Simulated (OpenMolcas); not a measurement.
**GeS (germanium sulfide (GeS)), step by step**

Aim: the energy (HF/ANO-S-MB), then a single-point energy (CASSCF(2,2)/ANO-S-VDZP), then a single-point energy (CASPT2(2,2)/ANO-S-VDZP) of GeS (germanium sulfide (GeS)). 

The results are computed with OpenMolcas 26.06.

### 1 The structure to begin with

The species is GeS (2 atoms), meant as a singlet with charge 0. As SMILES, `[S+]#[Ge-]`. The bond length is the measured one.

Bond lengths: S1–Ge2 2.012 Å.

### 2 The energy at HF/ANO-S-MB (run 1)

Input file coord.xyz:

```xyz
2

S      0.000000     0.000000     0.000000
Ge     0.000000     0.000000     2.012086
```

Input file step1.inp:

```
* GeS Hartree-Fock
&gateway
coord=coord.xyz
basis=ANO-S-MB
group=NoSym
&seward
&scf
prorbitals=0
```

Started as:

```console
$ export MOLCAS_MEM=1860
$ pymolcas step1.inp > step1.log
```

Output:

```text
--- Start Module: gateway ---
[...]
--- Stop Module: gateway /rc=_RC_ALL_IS_WELL_ ---
--- Start Module: seward ---
[...]
      Basis functions           27
--- Stop Module: seward /rc=_RC_ALL_IS_WELL_ ---
[...]
--- Start Module: scf ---
[...]
       Convergence after   9 Iterations
[...]
::    Total SCF energy                              -2472.8644680203
[...]
      Total spin, S                                     0.0000000000
[...]
      Total electronic charge=   48.000000
      Total            charge=   -0.000000
[...]
      Dipole Moment (debye):
      Origin of the operator (angstrom)=    0.0000    0.0000    1.4046
                   X= -2.2157E-15               Y= -1.2339E-15               Z=  2.7698E+00           Total=  2.7698E+00
      Quadrupole Moment (debye*angstrom):
[...]
--- Stop Module: scf /rc=_RC_ALL_IS_WELL_ ---
[...]
```

It took 2.1 s on 1 thread of Arm Neoverse V1, shared host; peak memory 0.37 GiB.

### 3 A single-point energy at CASSCF(2,2)/ANO-S-VDZP (RICD fitting) (run 2)

coord.xyz is that of step 2.

Input file step2.input:

```
&gateway
  coord
  coord.xyz
  basis
  ANO-S-MB
  group
  NoSym

&seward

&rasscf
  fileorb
  $CurrDir/step1.ScfOrb
  alter
  1
  1 25 27
  spin
  1
  nactel
  2 0 0
  inactive
  23
  ras2
  2
  orblisting
  Nothing
>>> COPY $Project.RunFile RUNFIL1
>>> COPY $Project.RasOrb INPORB

&gateway
  coord
  coord.xyz
  basis
  ANO-S-VDZP
  group
  NoSym
  ricd

&seward
>>> COPY $Project.RunFile RUNFIL2

&expbas

&rasscf
  fileorb
  $Project.ExpOrb
  spin
  1
  nactel
  2 0 0
  inactive
  23
  ras2
  2
  orblisting
  Nothing
  orbappear
  Compact
```

Started as:

```console
$ export MOLCAS_MEM=1860
$ pymolcas step2.input > step2.log
```

Output:

```text
--- Start Module: gateway ---
[...]
      Basis functions           27
[...]
      Number of active orbitals                  2
[...]
      Spin quantum number                      0.0
[...]
      Active orbitals                            2
[...]
      Number of CSFs                             3
[...]
      Number of root(s) required                 1
[...]
      Convergence after  9 iterations
[...]
      printout of CI-coefficients larger than  0.05 for root  1
      energy=   -2472.871050
      conf/sym  11     Coeff  Weight
             1  20   0.99594 0.99189
             3  02  -0.09004 0.00811
      Natural orbitals and occupation numbers for root  1
      sym 1:   1.983787   0.016213
      ************************************************************************************************************************
      *                                                    Final results                                                     *
[...]
::    RASSCF root number  1 Total energy:  -2472.87104998
[...]
      Basis functions           45
[...]
      Convergence after 18 iterations
[...]
      Natural orbitals and occupation numbers for root  1
      sym 1:   1.989681   0.010319
      ************************************************************************************************************************
      *                                                    Final results                                                     *
[...]
::    RASSCF root number  1 Total energy:  -2472.97450938
[...]
      Total electronic charge=   48.000000
      Total            charge=   -0.000000
[...]
      Dipole Moment (debye):
      Origin of the operator (angstrom)=    0.0000    0.0000    1.4046
                   X=  6.2902E-09               Y= -5.6016E-09               Z=  2.8354E+00           Total=  2.8354E+00
      Quadrupole Moment (debye*angstrom):
[...]
```

Wall time 6 s (1 thread of Arm Neoverse V1, shared host); peak memory 0.37 GiB.

### 4 A single-point energy at CASPT2(2,2)/ANO-S-VDZP (RICD fitting, ipea shift 0.25 Eh, pt2 variant SS) (run 3)

coord.xyz is that of step 3.

Input file step3.inp:

```
* GeS CASPT2
&gateway
coord=coord.xyz
basis=ANO-S-VDZP
group=NoSym
ricd
&seward
&rasscf
fileorb=$CurrDir/step2.RasOrb
spin=1
nactel=2 0 0
inactive=23
ras2=2
orblisting=Nothing
orbappear=Compact
&caspt2
imaginary=0.2
```

Started as:

```console
$ export MOLCAS_MEM=1860
$ pymolcas step3.inp > step3.log
```

Output:

```text
--- Start Module: gateway ---
[...]
--- Stop Module: gateway /rc=_RC_ALL_IS_WELL_ ---
[...]
      Basis functions           45
[...]
--- Start Module: rasscf ---
[...]
      Number of active orbitals                  2
[...]
      Spin quantum number                      0.0
[...]
      Active orbitals                            2
[...]
      Number of CSFs                             3
[...]
      Number of root(s) required                 1
[...]
      Convergence after  4 iterations
[...]
      printout of CI-coefficients larger than  0.05 for root  1
      energy=   -2472.974509
      conf/sym  11     Coeff  Weight
             1  20   0.99742 0.99484
             3  02  -0.07183 0.00516
      Natural orbitals and occupation numbers for root  1
      sym 1:   1.989681   0.010319
      ************************************************************************************************************************
      *                                                    Final results                                                     *
[...]
::    RASSCF root number  1 Total energy:  -2472.97450938
[...]
      Total electronic charge=   48.000000
      Total            charge=   -0.000000
[...]
      Dipole Moment (debye):
      Origin of the operator (angstrom)=    0.0000    0.0000    1.4046
                   X=  4.5083E-09               Y= -4.8837E-10               Z=  2.8354E+00           Total=  2.8354E+00
      Quadrupole Moment (debye*angstrom):
[...]
--- Stop Module: rasscf /rc=_RC_ALL_IS_WELL_ ---
--- Start Module: caspt2 ---
[...]
      E2 (Variational):          -0.1929897669
      Total energy:           -2473.1674991421
[...]
      Reference weight:           0.89644
[...]
::    CASPT2 Root  1     Total energy:  -2473.16749914
[...]
--- Stop Module: caspt2 /rc=_RC_ALL_IS_WELL_ ---
[...]
```

Wall time 3.6 s (1 thread of Arm Neoverse V1, shared host); peak memory 0.14 GiB.

### 5 Outcome

```
                                                     quantity           value
                             run 1, HF/ANO-S-MB: total energy  -2472.86447 Eh
                            run 1, HF/ANO-S-MB: dipole moment          2.77 D
                              run 1, HF/ANO-S-MB: HOMO energy       -10.58 eV
                              run 1, HF/ANO-S-MB: LUMO energy        -0.07 eV
                            run 1, HF/ANO-S-MB: HOMO–LUMO gap        10.51 eV
                  run 2, CASSCF(2,2)/ANO-S-VDZP: total energy  -2472.97451 Eh
run 2, CASSCF(2,2)/ANO-S-VDZP: dipole moment (CASSCF density)          2.84 D
                  run 3, CASPT2(2,2)/ANO-S-VDZP: total energy  -2473.16750 Eh
run 3, CASPT2(2,2)/ANO-S-VDZP: dipole moment (CASSCF density)          2.84 D
```
